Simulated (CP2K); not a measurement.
# GFN2-xTB run of AlNH4O2 (SMILES [NH2][Al]([OH])[OH])

Aim: the energy change on altering one bond length of AlNH4O2 at GFN2-xTB, from 2 runs. 

The results are computed with CP2K 2026.2.

2 further runs of the same task are left out: 2 set aside as unsound or not needed.

## (1) The structure to begin with

AlNH4O2 has 8 atoms, charge 0, and is taken as a singlet. SMILES: `[NH2][Al]([OH])[OH]`. The coordinates come from a PBE0-D4/def2-TZVP relaxation. This is one conformer, not always the lowest.

Bond lengths: N1–Al2 1.760 Å, Al2–O3 1.695 Å, Al2–O4 1.692 Å, N1–H5 1.005 Å, N1–H6 1.006 Å, O3–H7 0.954 Å, O4–H8 0.955 Å. Angles: N1–Al2–O3 123.6°, N1–Al2–O4 117.6°, O3–Al2–O4 118.8°, Al2–N1–H5 126.0°, Al2–N1–H6 123.5°, Al2–O3–H7 124.8°, Al2–O4–H8 122.2°, H5–N1–H6 110.5°.

## (2) The energy at GFN2-xTB

Contents of qs.inp:

```
&GLOBAL
   PROJECT qs
   RUN_TYPE ENERGY
   PRINT_LEVEL MEDIUM
&END GLOBAL

&FORCE_EVAL
   METHOD Quickstep
   &DFT
      CHARGE 0
      MULTIPLICITY 1
      &QS
         METHOD XTB
         EPS_DEFAULT 1.0E-10
         &XTB
            GFN_TYPE TBLITE
            &TBLITE
               METHOD GFN2
            &END TBLITE
            CHECK_ATOMIC_CHARGES F
         &END XTB
      &END QS
      &POISSON
         PERIODIC NONE
         POISSON_SOLVER ANALYTIC
      &END POISSON
      &SCF
         SCF_GUESS ATOMIC
         EPS_SCF 1.0E-07
         MAX_SCF 150
         ADDED_MOS 2
         &DIAGONALIZATION
            ALGORITHM STANDARD
         &END DIAGONALIZATION
         &MIXING
            METHOD DIRECT_P_MIXING
            ALPHA 0.4
         &END MIXING
         &SMEAR ON
            METHOD FERMI_DIRAC
            ELECTRONIC_TEMPERATURE [K] 300
         &END SMEAR
      &END SCF
      &PRINT
         &MOMENTS
            PERIODIC F
            REFERENCE COM
            MAX_MOMENT 1
         &END MOMENTS
         &MO ON
            ENERGIES T
            OCCUPATION_NUMBERS T
            NDIGITS 6
            &EACH
               QS_SCF 0
            &END EACH
            ADD_LAST NUMERIC
         &END MO
         &HIRSHFELD OFF
         &END HIRSHFELD
      &END PRINT
   &END DFT
   &SUBSYS
      &CELL
         ABC [angstrom] 15.7 16.6 13.2
         PERIODIC NONE
      &END CELL
      &COORD
         N     -0.453400     1.370900     0.159000
         Al     0.021900    -0.314300    -0.015200
         O      1.569400    -0.806100    -0.500900
         O     -1.140100    -1.496100     0.324200
         H      0.132800     2.170000    -0.009000
         H     -1.372600     1.662000     0.447700
         H      2.287000    -0.213800    -0.712700
         H     -0.952800    -2.429800     0.251200
      &END COORD
      &TOPOLOGY
         &CENTER_COORDINATES
         &END CENTER_COORDINATES
      &END TOPOLOGY
   &END SUBSYS
&END FORCE_EVAL
```

Run with:

```sh
$ OMP_NUM_THREADS=1 cp2k.psmp -i qs.inp > qs.out 2>&1
```

The log of the run:

```text
CP2K| version string:                                       CP2K version 2026.2
[...]
 GLOBAL| Method name                                                        CP2K
[...]
 GLOBAL| Run type                                                         ENERGY
[...]
                             - Atoms:                                          8
[...]
                             - Spherical basis functions:                     25
[...]
 Number of electrons:                                                         24
[...]
  *** SCF run converged in    18 steps ***
[...]
  Fermi energy:                                                -0.25694909844001
[...]
 TB_DIPOLE| Moment [Debye]          0.78261311       1.12943991      -0.22290297
 TB_DIPOLE| Derivative [a.u.]       0.00000000       0.00000000       0.00000000
[...]
 ENERGY| Total FORCE_EVAL ( QS ) energy [hartree]            -14.293847344086645
[...]
```

Wall time 1.1 s (1 thread of Intel Xeon Platinum 8375C at 2.90GHz (Ice Lake), shared host); peak memory 0.19 GiB.

## (3) The distorted shape at the same level

Contents of run.inp:

```
&FORCE_EVAL
  METHOD Quickstep
  &DFT
    &QS
      METHOD XTB
      EPS_DEFAULT 1.0E-10
      &XTB
        GFN_TYPE TBLITE
        &TBLITE
          METHOD GFN2
        &END TBLITE
        CHECK_ATOMIC_CHARGES F
      &END XTB
    &END QS
    &POISSON
      PERIODIC NONE
      POISSON_SOLVER ANALYTIC
    &END POISSON
    &SCF
      SCF_GUESS ATOMIC
      EPS_SCF 1.0E-07
      MAX_SCF 150
      ADDED_MOS 2
      &DIAGONALIZATION
        ALGORITHM STANDARD
      &END DIAGONALIZATION
      &MIXING
        METHOD DIRECT_P_MIXING
        ALPHA 0.4
      &END MIXING
      &SMEAR ON
        METHOD FERMI_DIRAC
        ELECTRONIC_TEMPERATURE [K] 300
      &END SMEAR
    &END SCF
    &PRINT
      &MOMENTS
        PERIODIC F
        REFERENCE COM
        MAX_MOMENT 1
      &END MOMENTS
      &MO ON
        ENERGIES T
        OCCUPATION_NUMBERS T
        NDIGITS 6
        &EACH
          QS_SCF 0
        &END EACH
        ADD_LAST NUMERIC
      &END MO
      &HIRSHFELD OFF
      &END HIRSHFELD
    &END PRINT
  &END DFT
  &SUBSYS
    &CELL
      ABC 16.1 16.6 13.3
      PERIODIC NONE
    &END CELL
    &COORD
      N     -0.917641     1.518437     0.304707
      Al    -0.442341    -0.166763     0.130507
      O      1.569400    -0.806100    -0.500900
      O     -1.604341    -1.348563     0.469907
      H     -0.331441     2.317537     0.136707
      H     -1.836841     1.809537     0.593407
      H      2.287000    -0.213800    -0.712700
      H     -1.417041    -2.282263     0.396907
    &END COORD
    &TOPOLOGY
      &CENTER_COORDINATES
      &END CENTER_COORDINATES
    &END TOPOLOGY
  &END SUBSYS
&END FORCE_EVAL

&GLOBAL
  PROJECT run
  RUN_TYPE ENERGY
  PRINT_LEVEL MEDIUM
&END GLOBAL
```

Run with:

```sh
$ OMP_NUM_THREADS=1 cp2k.psmp -i run.inp > run.out 2>&1
```

The log of the run:

```text
CP2K| version string:                                       CP2K version 2026.2
[...]
 GLOBAL| Method name                                                        CP2K
[...]
 GLOBAL| Run type                                                         ENERGY
[...]
                             - Atoms:                                          8
[...]
                             - Spherical basis functions:                     25
[...]
 Number of electrons:                                                         24
[...]
  *** SCF run converged in    22 steps ***
[...]
  Fermi energy:                                                -0.30257774105022
[...]
 TB_DIPOLE| Moment [Debye]         -1.18739050       1.64842117       0.39366166
 TB_DIPOLE| Derivative [a.u.]       0.00000000       0.00000000       0.00000000
[...]
 ENERGY| Total FORCE_EVAL ( QS ) energy [hartree]            -14.239125737260066
[...]
```

It took 1 s on 1 thread of Intel Xeon Platinum 8375C at 2.90GHz (Ice Lake), shared host; peak memory 0.19 GiB.

## (4) Outcome

Level: GFN2-xTB.

| quantity | value |
| --- | --- |
| first shape: total energy | -14.29385 Eh |
| first shape: dipole moment (from atomic charges alone) | 1.39 D |
| first shape: HOMO energy | -10.27 eV |
| first shape: LUMO energy | -6.10 eV |
| first shape: HOMO–LUMO gap | 4.17 eV |
| first shape: dispersion energy | -7.54 kJ/mol |
| distorted shape: total energy | -14.23913 Eh |
| distorted shape: dipole moment (from atomic charges alone) | 2.07 D |
| distorted shape: HOMO energy | -10.75 eV |
| distorted shape: LUMO energy | -7.34 eV |
| distorted shape: HOMO–LUMO gap | 3.41 eV |
| distorted shape: dispersion energy | -7.67 kJ/mol |
| energy change with the Al2–O3 bond stretched from 1.695 to 2.203 Å | 1.489 eV |

**Reading.** With the Al2–O3 bond stretched from 1.695 to 2.203 Å the energy rises by 1.49 eV (144 kJ/mol). The first shape isn't relaxed at this level, so the change isn't measured from a minimum. The dipole (first shape) comes from point charges on the atoms alone, without atomic dipoles, so it is partial. The dipole (distorted shape) comes from point charges on the atoms alone, without atomic dipoles, so it is partial.
